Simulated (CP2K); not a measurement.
# PM3 run of CH8B2N2 (SMILES CBNBN)

Aim: the energy difference between two shapes of CH8B2N2 at PM3, from 2 runs. 

The results are computed with CP2K 2026.2.

2 further runs of the same task are left out: 1 that didn't finish, 1 set aside as unsound or not needed.

## 1. The structure to begin with

CH8B2N2: 13 atoms, total charge 0, spin state singlet. SMILES: `CBNBN`. The shape comes from a force field and isn't a relaxed structure. This is one conformer, not always the lowest.

Bond lengths: C1–B2 1.560 Å, B2–N3 1.494 Å, N3–B4 1.576 Å, B4–N5 1.454 Å, C1–H6 1.137 Å, C1–H7 1.063 Å, C1–H8 1.146 Å, B2–H9 1.155 Å, N3–H10 1.068 Å, B4–H11 1.241 Å, N5–H12 1.023 Å, N5–H13 1.023 Å. Some angles: C1–B2–N3 118.8°, B2–N3–B4 110.7°, N3–B4–N5 122.8°, C1–B2–H9 121.8°, N3–B2–H9 119.3°, B2–C1–H6 109.8°, B2–C1–H7 112.7°, B2–C1–H8 106.4°, B2–N3–H10 110.9°, B4–N3–H10 105.2°.

## 2. Energy and gradient at PM3

Contents of molecule.xyz:

```xyz
13

C     -2.092400    -0.799100    -0.227900
B     -0.718800    -0.331700    -0.801000
N      0.519700    -0.593300    -0.007300
B      1.162500     0.759100     0.484800
N      2.492600     1.191000     0.085000
H     -2.327600    -0.224700     0.724500
H     -2.139600    -1.850400    -0.081400
H     -2.889600    -0.449800    -0.973500
H     -0.637700     0.231200    -1.806200
H      0.294000    -1.136300     0.884100
H      0.421500     1.432700     1.217900
H      2.942000     0.448500    -0.455600
H      2.993800     1.288100     0.971300
```

Contents of mol.inp:

```
&GLOBAL
    PROJECT mol
    RUN_TYPE ENERGY_FORCE
    PRINT_LEVEL MEDIUM
&END
&FORCE_EVAL
    METHOD QUICKSTEP
    &DFT
        # Quickstep
        &QS
            METHOD PM3
            EPS_DEFAULT 1.0E-10
            &SE
                &COULOMB
                    CUTOFF [angstrom] 50
                    RC_RANGE [angstrom] 0
                &END
                &EXCHANGE
                    CUTOFF [angstrom] 50
                    RC_RANGE [angstrom] 0
                &END
            &END
        &END
        &POISSON
            PERIODIC NONE
            POISSON_SOLVER ANALYTIC
        &END
        # SCF settings
        &SCF
            SCF_GUESS ATOMIC
            EPS_SCF 1.0E-07
            MAX_SCF 80
            ADDED_MOS 2
            &DIAGONALIZATION
                ALGORITHM STANDARD
            &END
            &MIXING
                METHOD DIRECT_P_MIXING
                ALPHA 0.4
            &END
        &END
        # extra output
        &PRINT
            &MOMENTS
                PERIODIC F
                REFERENCE COM
                MAX_MOMENT 1
            &END
            &MO ON
                ENERGIES T
                OCCUPATION_NUMBERS T
                NDIGITS 6
                &EACH
                    QS_SCF 0
                &END
                ADD_LAST NUMERIC
            &END
            &HIRSHFELD OFF
            &END
        &END
    &END
    # structure
    &SUBSYS
        &CELL
            ABC 15.9 13.3 13
            PERIODIC NONE
        &END
        &TOPOLOGY
            COORD_FILE_NAME molecule.xyz
            COORD_FILE_FORMAT XYZ
            &CENTER_COORDINATES
            &END
        &END
    &END
    &PRINT
        &FORCES ON
        &END
    &END
&END
```

Run with:

```bash
OMP_NUM_THREADS=1 cp2k.psmp mol.inp > mol.out
```

The program printed:

```text
CP2K| version string:                                       CP2K version 2026.2
[...]
 GLOBAL| Method name                                                        CP2K
[...]
 GLOBAL| Run type                                                   ENERGY_FORCE
[...]
                             - Atoms:                                         13
[...]
                             - Spherical basis functions:                     28
[...]
 Number of electrons:                                                         28
[...]
     1 P_Mix/Diag. 0.40E+00    0.0     0.83231244       -17.8060165916 -1.78E+01
[...]
    24 DIIS/Diag.  0.75E-07    0.0     0.00000009       -25.1428211485 -9.24E-14
  *** SCF run converged in    24 steps ***
  Core-core repulsion energy [eV]:                           1829.65796504596233
  Core Hamiltonian energy [eV]:                             -1034.28870689359132
  Two-electron integral energy [eV]:                        -2959.08043132002376
  Electronic energy [eV]:                                   -2513.82892255360321
  Total energy [eV]:                                         -684.17095750764076
  Atomic reference energy [eV]:                               682.31834796666089
  Heat of formation [kcal/mol]:                               -42.72219431847182
[...]
 SE_DIPOLE| Moment [Debye]         -0.47708837       0.48652828      -1.68525035
 SE_DIPOLE| Derivative [a.u.]       0.00000000       0.00000000       0.00000000
 ENERGY| Total FORCE_EVAL ( QS ) energy [hartree]            -25.142821148465771
 FORCES| Atomic forces [hartree/bohr]
 FORCES|   Atom     x               y               z               |f|
 FORCES|      1 -2.53461544E-02  4.75179934E-02 -8.67554245E-03   5.45495397E-02
 FORCES|      2  1.56481118E-02 -1.51582440E-02  3.48245539E-02   4.10777959E-02
 FORCES|      3 -1.61340433E-03  1.77028977E-03  3.50879203E-02   3.51695771E-02
 FORCES|      4 -3.24162152E-02 -1.31740913E-02 -4.14896042E-03   3.52360832E-02
 FORCES|      5  1.64420889E-02 -2.81374542E-02  1.24838369E-02   3.48984928E-02
 FORCES|      6  6.70404298E-03 -1.70297076E-02 -1.93706864E-02   2.66491768E-02
 FORCES|      7 -2.29793681E-03 -1.54741366E-02  3.51950280E-03   1.60348470E-02
 FORCES|      8  1.80502874E-02 -1.47376673E-02  2.05557118E-02   3.10732843E-02
 FORCES|      9  1.67631054E-03  1.27523897E-02 -1.93176624E-02   2.32078767E-02
 FORCES|     10  6.31276017E-03  2.50730395E-02 -3.88751229E-02   4.66881509E-02
 FORCES|     11  1.27573801E-02 -4.95503053E-03 -4.63804283E-03   1.44504158E-02
 FORCES|     12 -7.71032903E-03  1.66254303E-02  8.45206058E-03   2.01814626E-02
 FORCES|     13 -8.20694220E-03  4.92718886E-03 -1.98975689E-02   2.20804062E-02
[...]
```

Wall time 0.51 s (1 thread of Arm Neoverse N1, shared host); peak memory 0.14 GiB.

## 3. The distorted shape, same level

Contents of molecule.xyz:

```xyz
13

C     -2.071176    -0.797211    -0.222984
B     -0.715645    -0.296377    -0.781867
N      0.479081    -0.618795     0.029898
B      1.128425     0.760893     0.448124
N      2.498058     1.195239     0.074974
H     -2.314540    -0.215016     0.729478
H     -2.111594    -1.857213    -0.081749
H     -2.863108    -0.477953    -0.964086
H     -0.642568     0.225340    -1.764925
H      0.365048    -1.125055     0.820449
H      0.418413     1.441563     1.239646
H      2.910326     0.454532    -0.423159
H      3.007842     1.247428     0.943301
```

Contents of run.inp:

```
&GLOBAL
  PROJECT_NAME run
  RUN_TYPE ENERGY_FORCE
  PRINT_LEVEL MEDIUM
&END

&FORCE_EVAL
  METHOD Quickstep
  &DFT
    CHARGE 0
    MULTIPLICITY 1
    &QS
      METHOD PM3
      EPS_DEFAULT 1.0E-10
      &SE
        &COULOMB
          CUTOFF [angstrom] 50
          RC_RANGE [angstrom] 0
        &END
        &EXCHANGE
          CUTOFF [angstrom] 50
          RC_RANGE [angstrom] 0
        &END
      &END
    &END
    &POISSON
      PERIODIC NONE
      POISSON_SOLVER ANALYTIC
    &END
    ! self-consistent field
    &SCF
      SCF_GUESS ATOMIC
      EPS_SCF 1.0E-07
      MAX_SCF 80
      ADDED_MOS 2
      &DIAGONALIZATION
        ALGORITHM STANDARD
      &END
      &MIXING
        METHOD DIRECT_P_MIXING
        ALPHA 0.4
      &END
    &END
    ! extra output
    &PRINT
      &MOMENTS
        PERIODIC F
        REFERENCE COM
        MAX_MOMENT 1
      &END
      &MO ON
        ENERGIES T
        OCCUPATION_NUMBERS T
        NDIGITS 6
        &EACH
          QS_SCF 0
        &END
        ADD_LAST NUMERIC
      &END
      &HIRSHFELD OFF
      &END
    &END
  &END
  &SUBSYS
    ! box in angstrom
    &CELL
      ABC [angstrom] 15.9 13.3 13
      PERIODIC NONE
    &END
    &TOPOLOGY
      COORD_FILE_NAME molecule.xyz
      COORD_FILE_FORMAT XYZ
      &CENTER_COORDINATES
      &END
    &END
  &END
  &PRINT
    &FORCES ON
    &END
  &END
&END
```

Run with:

```bash
OMP_NUM_THREADS=1 cp2k.psmp -i run.inp -o run.out
```

The program printed:

```text
CP2K| version string:                                       CP2K version 2026.2
[...]
 GLOBAL| Method name                                                        CP2K
[...]
 GLOBAL| Run type                                                   ENERGY_FORCE
[...]
                             - Atoms:                                         13
[...]
                             - Spherical basis functions:                     28
[...]
 Number of electrons:                                                         28
[...]
     1 P_Mix/Diag. 0.40E+00    0.0     0.83305130       -17.7276714039 -1.77E+01
[...]
    25 DIIS/Diag.  0.71E-07    0.0     0.00000009       -25.1389817041 -3.55E-14
  *** SCF run converged in    25 steps ***
  Core-core repulsion energy [eV]:                           1840.88189213413762
  Core Hamiltonian energy [eV]:                             -1035.45544941540402
  Two-electron integral energy [eV]:                        -2978.98584726408626
  Electronic energy [eV]:                                   -2524.94837304744715
  Total energy [eV]:                                         -684.06648091330953
  Atomic reference energy [eV]:                               682.31834796666089
  Heat of formation [kcal/mol]:                               -40.31290662669452
[...]
 SE_DIPOLE| Moment [Debye]         -0.35671133       0.54126589      -1.65347479
 SE_DIPOLE| Derivative [a.u.]       0.00000000       0.00000000       0.00000000
 ENERGY| Total FORCE_EVAL ( QS ) energy [hartree]            -25.138981704103742
 FORCES| Atomic forces [hartree/bohr]
 FORCES|   Atom     x               y               z               |f|
 FORCES|      1 -2.98373602E-02  4.04090587E-02 -2.20629851E-03   5.02794972E-02
 FORCES|      2  8.94272226E-03 -3.61459846E-02  5.93482936E-02   7.00622897E-02
 FORCES|      3  3.10396848E-02  5.59780625E-02 -4.30600581E-02   7.71438534E-02
 FORCES|      4 -2.09175005E-02 -6.49087194E-03  6.47375854E-03   2.28381872E-02
 FORCES|      5 -1.11366169E-02 -1.67150804E-02  1.96136461E-02   2.80733550E-02
 FORCES|      6  6.86207918E-03 -1.91648393E-02 -2.11424689E-02   2.93493303E-02
 FORCES|      7 -7.22616683E-04 -1.01730948E-02  4.12967248E-03   1.10031008E-02
 FORCES|      8  1.25024699E-02 -1.08857815E-02  1.58443181E-02   2.29315157E-02
 FORCES|      9  5.25954255E-03  2.77384359E-02 -4.29680709E-02   5.14134100E-02
 FORCES|     10 -1.55350347E-02 -2.05083911E-02  3.45689407E-02   4.30922623E-02
 FORCES|     11  1.46668669E-02 -8.15516580E-03 -1.14817117E-02   2.03335540E-02
 FORCES|     12  4.82514049E-03 -6.17679496E-03 -1.39076927E-02   1.59642943E-02
 FORCES|     13 -5.94937716E-03  1.02904473E-02 -5.21232865E-03   1.29790895E-02
[...]
```

It took 0.49 s on 1 thread of Arm Neoverse N1, shared host; peak memory 0.14 GiB.

## 4. Outcome

Level: PM3.

| quantity | value |
| --- | --- |
| first shape: total energy | -25.14282 Eh |
| first shape: dipole moment | 1.82 D |
| first shape: HOMO energy | -9.63 eV |
| first shape: LUMO energy | 0.27 eV |
| first shape: HOMO–LUMO gap | 9.91 eV |
| first shape: heat of formation at this unrelaxed shape | -42.7 kcal/mol |
| first shape: largest force on an atom | 2.805 eV/Å |
| distorted shape: total energy | -25.13898 Eh |
| distorted shape: dipole moment | 1.78 D |
| distorted shape: HOMO energy | -9.54 eV |
| distorted shape: LUMO energy | 0.21 eV |
| distorted shape: HOMO–LUMO gap | 9.75 eV |
| distorted shape: heat of formation at this unrelaxed shape | -40.3 kcal/mol |
| distorted shape: largest force on an atom | 3.967 eV/Å |
| energy change with the atoms displaced | 0.104 eV |

In words: With the atoms displaced the energy rises by 0.10 eV (2.4 kcal/mol). The first shape isn't relaxed at this level, so the change isn't measured from a minimum. The largest force (first shape) is 2.81 eV/Å: the shape isn't a stationary point for this species at this level.
